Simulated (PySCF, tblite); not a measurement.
# C₄H₁₃NSeSi: geometry, infrared bands and NMR shifts

Aim: predict the infrared bands and NMR shifts of C₄H₁₃NSeSi (`CNCC[Si@H](C)[SeH]`).

Programs: tblite 0.8.0 and PySCF 2.14.0, with density-fitted response routines of our own. Each step states its level of theory. These are calculated values for one molecule in the gas phase, unless marked as measured. Atoms count from 0, in the outputs and in this text.

**1. The starting structure**

20 atoms, charge 0, multiplicity 1; geometry from: force field or distance geometry start.

Bonds of the start (Å): C0–N1 1.47, N1–C2 1.46, C2–C3 1.49, C3–Si4 1.87, Si4–C5 1.85, Si4–Se6 2.30, C0–H7 1.12, C0–H8 1.11, C0–H9 1.11, N1–H10 1.06, C2–H11 1.11, C2–H12 1.09, C3–H13 1.12, C3–H14 1.12, Si4–H15 1.44, C5–H16 1.11, C5–H17 1.12, C5–H18 1.09, Se6–H19 1.56.

**2. Optimising the geometry with GFN2-xTB**

Job settings and geometry (Å):

```
{"job": {"kind": "relax", "xc": "GFN2-xTB", "basis": "xTB"}, "charge": 0, "multiplicity": 1}
C     -2.800900     0.415300     0.343500
N     -2.316500    -0.857000    -0.211500
C     -1.004700    -0.642200    -0.815800
C      0.041500    -0.301100     0.193400
Si     1.641100    -0.042000    -0.747200
C      3.045700    -0.504600     0.366900
Se     1.817400     2.209400    -1.174800
H     -2.293400     1.267900    -0.169700
H     -2.590200     0.438800     1.428700
H     -3.896800     0.540400     0.212300
H     -2.992800    -1.105900    -0.991400
H     -1.150500     0.145800    -1.587400
H     -0.674700    -1.534900    -1.354300
H      0.195600    -1.144900     0.917100
H     -0.153600     0.644200     0.754200
H      1.629800    -0.733800    -2.013800
H      2.658100    -0.586800     1.404300
H      3.781400     0.343900     0.315100
H      3.532400    -1.450500     0.123900
H      1.526000     2.908700     0.184000
```

The run is started by

```bash
$ OMP_NUM_THREADS=1 python probes_run.py task.json out
```

The driver reads the jobs from task.json and runs them one after another.

The program printed:

```text
step      E/eV     max force
  0    -625.80007    1.579
  1    -625.98942    1.103
  2    -626.08025    0.649
  3    -626.13172    0.604
  4    -626.17392    0.782
  5    -626.21891    0.765
  6    -626.25394    0.524
  7    -626.27454    0.351
  8    -626.28973    0.269
  9    -626.30263    0.334
 10    -626.31511    0.335
 11    -626.32458    0.273
 12    -626.33003    0.154
 13    -626.33353    0.154
 14    -626.33667    0.149
 15    -626.33938    0.134
 16    -626.34205    0.134
 17    -626.34499    0.146
 18    -626.34827    0.173
 19    -626.35144    0.145
 20    -626.35404    0.140
 21    -626.35620    0.101
 22    -626.35839    0.116
 23    -626.36062    0.127
 24    -626.36256    0.095
 25    -626.36423    0.094
 26    -626.36588    0.088
 27    -626.36770    0.101
 28    -626.36961    0.091
 29    -626.37129    0.092
 30    -626.37276    0.097
 31    -626.37442    0.110
 32    -626.37657    0.119
 33    -626.37931    0.128
 34    -626.38261    0.143
 35    -626.38644    0.129
 36    -626.39064    0.155
 37    -626.39485    0.171
 38    -626.39902    0.164
 39    -626.40238    0.166
 40    -626.39732    0.324
 41    -626.40786    0.124
 42    -626.40955    0.086
 43    -626.41213    0.102
 44    -626.41311    0.094
 45    -626.41457    0.060
 46    -626.41559    0.053
 47    -626.41657    0.074
 48    -626.41757    0.108
 49    -626.41862    0.080
 50    -626.41992    0.083
 51    -626.42085    0.073
 52    -626.42164    0.072
 53    -626.42247    0.056
 54    -626.42310    0.055
 55    -626.42364    0.060
 56    -626.42415    0.065
 57    -626.42466    0.082
 58    -626.42524    0.058
 59    -626.42603    0.051
 60    -626.42645    0.042
 61    -626.42699    0.046
 62    -626.42743    0.048
 63    -626.42789    0.053
 64    -626.42840    0.064
 65    -626.42897    0.063
 66    -626.42949    0.052
 67    -626.42998    0.050
 68    -626.43055    0.065
 69    -626.43125    0.070
 70    -626.43198    0.066
 71    -626.43255    0.052
 72    -626.43293    0.047
 73    -626.43319    0.039
 74    -626.43335    0.030
 75    -626.43346    0.026
 76    -626.43358    0.029
 77    -626.43375    0.039
 78    -626.43401    0.052
 79    -626.43430    0.056
 80    -626.43458    0.045
 81    -626.43484    0.040
 82    -626.43509    0.036
 83    -626.43530    0.042
 84    -626.43548    0.034
 85    -626.43561    0.023
 86    -626.43574    0.025
 87    -626.43590    0.027
 88    -626.43615    0.045
 89    -626.43651    0.054
 90    -626.43695    0.050
 91    -626.43737    0.044
 92    -626.43777    0.070
 93    -626.43815    0.056
 94    -626.43863    0.041
 95    -626.43901    0.039
 96    -626.43928    0.042
 97    -626.43959    0.042
 98    -626.43999    0.050
 99    -626.44054    0.052
100    -626.44108    0.046
101    -626.44130    0.096
102    -626.44183    0.058
103    -626.44220    0.046
104    -626.44310    0.071
105    -626.44367    0.067
106    -626.44423    0.049
107    -626.44455    0.035
108    -626.44481    0.034
109    -626.44499    0.043
110    -626.44507    0.036
111    -626.44522    0.018
112    -626.44529    0.016
113    -626.44537    0.026
114    -626.44545    0.025
115    -626.44557    0.024
116    -626.44567    0.024
117    -626.44574    0.023
118    -626.44582    0.024
119    -626.44592    0.020
120    -626.44605    0.024
121    -626.44619    0.021
122    -626.44628    0.019
123    -626.44634    0.014
124    -626.44638    0.013
125    -626.44644    0.018
126    -626.44650    0.020
127    -626.44658    0.019
128    -626.44665    0.017
129    -626.44672    0.017
130    -626.44681    0.018
131    -626.44690    0.022
132    -626.44700    0.026
133    -626.44710    0.031
134    -626.44723    0.028
135    -626.44738    0.031
136    -626.44757    0.024
137    -626.44780    0.024
138    -626.44794    0.023
139    -626.44815    0.033
140    -626.44840    0.039
141    -626.44864    0.038
142    -626.44889    0.036
143    -626.44908    0.037
144    -626.44936    0.043
145    -626.44960    0.056
146    -626.45001    0.056
147    -626.45042    0.054
148    -626.45089    0.065
149    -626.45145    0.065
150    -626.45155    0.150
151    -626.45282    0.080
152    -626.45386    0.068
153    -626.45690    0.115
154    -626.45897    0.097
155    -626.46173    0.085
156    -626.46285    0.260
157    -626.46049    0.261
158    -626.46635    0.080
159    -626.46724    0.101
160    -626.46911    0.150
161    -626.47016    0.126
162    -626.47112    0.098
163    -626.47218    0.098
164    -626.47404    0.066
165    -626.47522    0.251
166    -626.47748    0.098
167    -626.47932    0.089
168    -626.48091    0.158
169    -626.48237    0.145
170    -626.48467    0.149
171    -626.48751    0.110
172    -626.48525    0.442
173    -626.49140    0.121
174    -626.49311    0.109
175    -626.48853    0.522
176    -626.49689    0.066
177    -626.49827    0.066
178    -626.49942    0.225
179    -626.50092    0.050
180    -626.50144    0.046
181    -626.50224    0.043
182    -626.50243    0.040
183    -626.50279    0.043
184    -626.50305    0.050
185    -626.50335    0.055
186    -626.50360    0.050
187    -626.50387    0.041
188    -626.50412    0.039
189    -626.50434    0.033
190    -626.50453    0.026
191    -626.50471    0.020
192    -626.50485    0.020
193    -626.50493    0.017
194    -626.50499    0.015
195    -626.50504    0.012
196    -626.50507    0.010
197    -626.50510    0.012
198    -626.50511    0.007
```

Along the way: (not every step is listed)

```csv
step,energy from step 0 (eV),largest force (eV/Å)
0,0.0000,1.5793
1,-0.1893,1.1028
2,-0.2802,0.6492
3,-0.3316,0.6042
4,-0.3738,0.7825
5,-0.4188,0.7645
6,-0.4539,0.5238
7,-0.4745,0.3507
8,-0.4897,0.2689
26,-0.5658,0.0877
44,-0.6130,0.0944
62,-0.6274,0.0477
80,-0.6345,0.0451
98,-0.6399,0.0500
116,-0.6456,0.0238
134,-0.6472,0.0276
152,-0.6538,0.0679
170,-0.6846,0.1492
188,-0.7040,0.0386
193,-0.7049,0.0166
194,-0.7049,0.0152
195,-0.7050,0.0121
196,-0.7050,0.0101
197,-0.7050,0.0116
198,-0.7050,0.0073
```

Distances of close pairs at the start and the end, largest changes first:

```csv
bond,before (Å),after (Å),change (Å)
Se6–H19,1.556,1.431,-0.125
Si4–C5,1.852,1.899,+0.048
N1–H10,1.062,1.015,-0.047
C5–H17,1.124,1.085,-0.039
C3–H13,1.122,1.089,-0.033
C2–C3,1.493,1.526,+0.033
C3–H14,1.116,1.091,-0.026
Si4–H15,1.443,1.469,+0.026
```

The next job starts from the end point, and lists it.

**3. Vibrational analysis with GFN2-xTB**

Job settings and geometry (Å):

```
{"job": {"kind": "ir", "xc": "GFN2-xTB", "basis": "xTB"}, "charge": 0, "multiplicity": 1}
C     -2.954269     0.182194     0.554238
N     -2.417450    -0.668261    -0.489688
C     -1.111123    -0.262810    -0.968493
C     -0.007319    -0.623397     0.021252
Si     1.704875    -0.121417    -0.626102
C      3.033237    -0.184311     0.729645
Se     1.463625     2.062381    -1.343365
H     -2.952947     1.249621     0.284044
H     -2.363674     0.058288     1.461286
H     -3.975684    -0.125331     0.769654
H     -3.067861    -0.686142    -1.268746
H     -1.063780     0.828056    -1.171325
H     -0.927535    -0.782609    -1.912515
H     -0.044648    -1.694968     0.212967
H     -0.198886    -0.121752     0.970506
H      2.105018    -0.908377    -1.800138
H      2.786442     0.471545     1.559833
H      3.997707     0.124432     0.338911
H      3.138310    -1.191240     1.118067
H      2.850815     2.404778    -1.262461
```

The program printed:

```text
mode    cm-1     km/mol
  1      33.3      1.28
  2      53.3      0.53
  3      87.3      0.32
  4     110.7      1.96
  5     113.5      0.34
  6     132.0      2.69
  7     171.8     20.44
  8     177.6      0.31
  9     220.0      6.00
 10     253.8      0.39
 11     308.0     12.35
 12     343.9     40.75
 13     440.8     30.70
 14     571.8     31.86
 15     610.3    130.87
 16     623.1     99.24
 17     726.3     61.88
 18     736.6     62.04
 19     771.5     48.53
 20     809.5     14.96
 21     822.0    189.80
 22     843.3    168.61
 23     920.6     29.49
 24     962.8     46.73
 25    1049.6     25.78
 26    1099.3      7.20
 27    1127.4     23.93
 28    1175.8     13.98
 29    1207.3      9.31
 30    1228.2     34.23
 31    1299.9      5.55
 32    1361.6     45.81
 33    1365.8     10.30
 34    1402.5      1.96
 35    1422.6      3.40
 36    1463.7      1.08
 37    1470.1      3.34
 38    1472.8      0.97
 39    1478.7      1.11
 40    1489.0      2.32
 41    1502.2      8.84
 42    2113.9    394.15
 43    2201.9    269.82
 44    2738.0    167.31
 45    2855.4     81.13
 46    2961.2     35.59
 47    2980.8     37.56
 48    2999.5     21.57
 49    3009.7     39.63
 50    3027.1     43.61
 51    3035.1     17.28
 52    3045.6     19.39
 53    3056.8     20.91
 54    3364.4     16.57
```

The strongest bands and the atoms that carry them (share of the mass-weighted mode):

```csv
cm⁻¹,km/mol,atoms
610,130.9,H15 83 %
623,99.2,H15 77 %
822,189.8,"H16 34 %, H18 28 %, C5 15 %"
843,168.6,"H17 28 %, Si4 19 %, C3 13 %, C5 11 %"
2114,394.1,H19 99 %
2202,269.8,H15 97 %
2738,167.3,H11 93 %
2855,81.1,H7 93 %
```

**4. NMR shieldings: PBE0/pcSseg-1**

Same as in step 3 but for these lines:

```diff
@@ -1,2 +1,2 @@
-{"job": {"kind": "ir", "xc": "GFN2-xTB", "basis": "xTB"}, "charge": 0, "multiplicity": 1}
+{"job": {"kind": "nmr", "xc": "PBE0", "basis": "pcSseg-1"}, "charge": 0, "multiplicity": 1}
 C     -2.954269     0.182194     0.554238
```

Level: GIAO PBE0/pcSseg-1 NMR shielding, non-relativistic, gas phase.

The program printed:

```text
coarse grid: 71720 points
cycle   1  E = -2905.0520488139  dE = -5.457e-01  |g| = 7.923e-01  |ddm| = 3.954e+00
cycle   2  E = -2905.0450369196  dE =  7.012e-03  |g| = 6.149e-01  |ddm| = 9.385e-01
cycle   3  E = -2905.1140793520  dE = -6.904e-02  |g| = 1.569e-01  |ddm| = 6.262e-01
cycle   4  E = -2905.1197870248  dE = -5.708e-03  |g| = 3.138e-02  |ddm| = 1.636e-01
cycle   5  E = -2905.1199564103  dE = -1.694e-04  |g| = 9.972e-03  |ddm| = 3.159e-02
cycle   6  E = -2905.1199774322  dE = -2.102e-05  |g| = 1.299e-03  |ddm| = 8.213e-03
cycle   7  E = -2905.1199777740  dE = -3.418e-07  |g| = 5.434e-04  |ddm| = 2.055e-03
final grid: 150664 points
cycle   8  E = -2905.1199945117  dE = -2.329e-08  |g| = 6.660e-04  |ddm| = 2.094e-03
cycle   9  E = -2905.1199944432  dE =  6.854e-08  |g| = 8.580e-04  |ddm| = 1.704e-03
cycle  10  E = -2905.1199946321  dE = -1.890e-07  |g| = 6.000e-05  |ddm| = 9.362e-04
cycle  11  E = -2905.1199946330  dE = -8.531e-10  |g| = 8.148e-06  |ddm| = 5.987e-05
converged SCF energy = -2905.1199946330

GIAO shielding tensors (ppm)
atom      isotropic    diamagn.    paramagn.     s11        s22        s33       span
  0 C      150.267     245.424     -95.157    117.495    148.913    184.393     66.898
  1 N      220.265     316.081     -95.816    191.680    196.172    272.944     81.264
  2 C      135.039     248.845    -113.806    108.224    127.820    169.073     60.849
  3 C      169.016     255.296     -86.279    149.185    177.180    180.684     31.499
  4 Si     349.438     880.031    -530.593    319.756    360.012    368.545     48.790
  5 C      184.110     253.388     -69.279    176.456    180.684    195.189     18.734
  6 Se    2219.225    3002.883    -783.658   2017.239   2082.443   2557.993    540.754
  7 H       29.607      29.476       0.131     25.990     27.124     35.707      9.717
  8 H       28.987      30.534      -1.547     24.371     28.505     34.085      9.714
  9 H       29.010      27.266       1.743     24.427     26.635     35.967     11.539
 10 H       31.120      30.921       0.199     21.242     30.111     42.007     20.765
 11 H       29.181      33.390      -4.208     21.063     30.284     36.197     15.134
 12 H       28.748      31.944      -3.196     23.125     30.639     32.480      9.355
 13 H       30.825      32.824      -1.999     25.788     29.374     37.313     11.525
 14 H       30.387      34.836      -4.449     25.416     31.572     34.173      8.758
 15 H       26.407      29.247      -2.839     22.875     24.099     32.248      9.373
 16 H       31.266      31.698      -0.432     27.207     29.639     36.953      9.746
 17 H       31.380      28.249       3.131     26.434     29.349     38.358     11.924
 18 H       31.356      30.156       1.199     26.205     28.334     39.529     13.324
 19 H       31.957      30.935       1.022     21.623     26.191     48.055     26.432
```

Run time: 43 s. Hardware: 1 thread of Arm Neoverse V2, shared host; peak memory 0.97 GiB.

Shifts follow as δ = σ(reference) − σ, with reference shieldings (ppm) from runs at the same level and on the same kind of geometry: ¹H TMS 31.72, ¹³C TMS 186.9, ²⁹Si TMS 349.2, ¹⁵N NH3 267.7, ⁷⁷Se Me2Se 1758. The references are single molecules in the gas phase, so shifts against H2O, NH3, PH3, H3PO4 or CFCl3 are not on the usual liquid scales and can be off by tens of ppm. Atoms listed in one row are averaged.

```csv
atoms,environment,σ (ppm),δ (ppm)
C2,sp3 CH2 bonded to N,135.0,51.9
C0,methyl carbon bonded to N,150.3,36.7
C3,sp3 CH2 bonded to Si,169.0,17.9
C5,methyl carbon bonded to Si,184.1,2.8
H15,"hydrogen on a silicon bonded to 2 C, Se",26.41,5.31
H12,hydrogen on an sp3 CH2 bonded to N,28.75,2.97
H11,hydrogen on an sp3 CH2 bonded to N,29.18,2.54
"H7, H8, H9",hydrogen on a methyl carbon bonded to N,29.20,2.52
H14,hydrogen on an sp3 CH2 bonded to Si,30.39,1.33
H13,hydrogen on an sp3 CH2 bonded to Si,30.82,0.89
H10,hydrogen on an amine nitrogen,31.12,0.60
"H16, H17, H18",hydrogen on a methyl carbon bonded to Si,31.33,0.38
H19,hydrogen on a selenium bonded to Si,31.96,-0.24
N1,amine nitrogen,220.3,47.5
Si4,"silicon bonded to 2 C, Se, H",349.4,-0.3
Se6,"selenium bonded to Si, H",2219,-461
```

The run also stored atomic charges by several schemes (e):

```csv
atoms,Mulliken,IAO,Hirshfeld,ESP fit
C0,-0.13,-0.31,-0.07,-0.17
N1,-0.49,-0.41,-0.17,-0.65
C2,-0.09,-0.13,-0.03,-0.20
C3,-0.53,-0.54,-0.16,0.01
Si4,0.80,0.80,0.34,0.21
C5,-0.62,-0.71,-0.21,-0.56
Se6,-0.47,-0.27,-0.12,-0.42
```

Mayer bond orders: C0–N1 1.00, N1–C2 1.02, C2–C3 1.03, C3–Si4 0.93, Si4–C5 0.97, Si4–Se6 0.94.

**5. Summary of results**

| quantity | value |
| --- | --- |
| strongest single infrared mode (GFN2-xTB) | 2114 cm⁻¹, 394 km/mol |
| zero-point energy (GFN2-xTB) | 101.3 kcal/mol |
| ¹³C shifts against TMS (PBE0/pcSseg-1) | 51.9, 36.7, 17.9, 2.8 ppm |
| ¹H shifts against TMS (PBE0/pcSseg-1, means over atoms taken as alike) | 5.31, 2.97, 2.54, 2.52, 1.33, 0.89, 0.60, 0.38, -0.24 ppm |
| ¹⁵N shifts against NH3 (PBE0/pcSseg-1) | 47.5 ppm |
| ²⁹Si shifts against TMS (PBE0/pcSseg-1) | -0.3 ppm |
| ⁷⁷Se shifts against Me2Se (PBE0/pcSseg-1) | -461 ppm |

Relaxing lowered the energy by 0.705 eV in 198 steps; the close pair that moved most is Se6–H19, from 1.556 to 1.431 Å. All 54 modes are real, so the xTB geometry is a minimum. The strongest single mode, at 2114 cm⁻¹, moves mainly H19. GFN2-xTB is a fitted tight-binding method: band positions and strengths are rough. Its intensities can rank the bands wrongly. The most deshielded carbon is C2 (sp3 CH2 bonded to N), at 51.9 ppm: deshielded by the electronegative neighbour. At PBE0/pcSseg-1: The largest span, 541 ppm, is at Se6, where the paramagnetic term is -784 ppm. Spin-orbit coupling is left out, which matters for shieldings and couplings at and beside the heavy atoms.
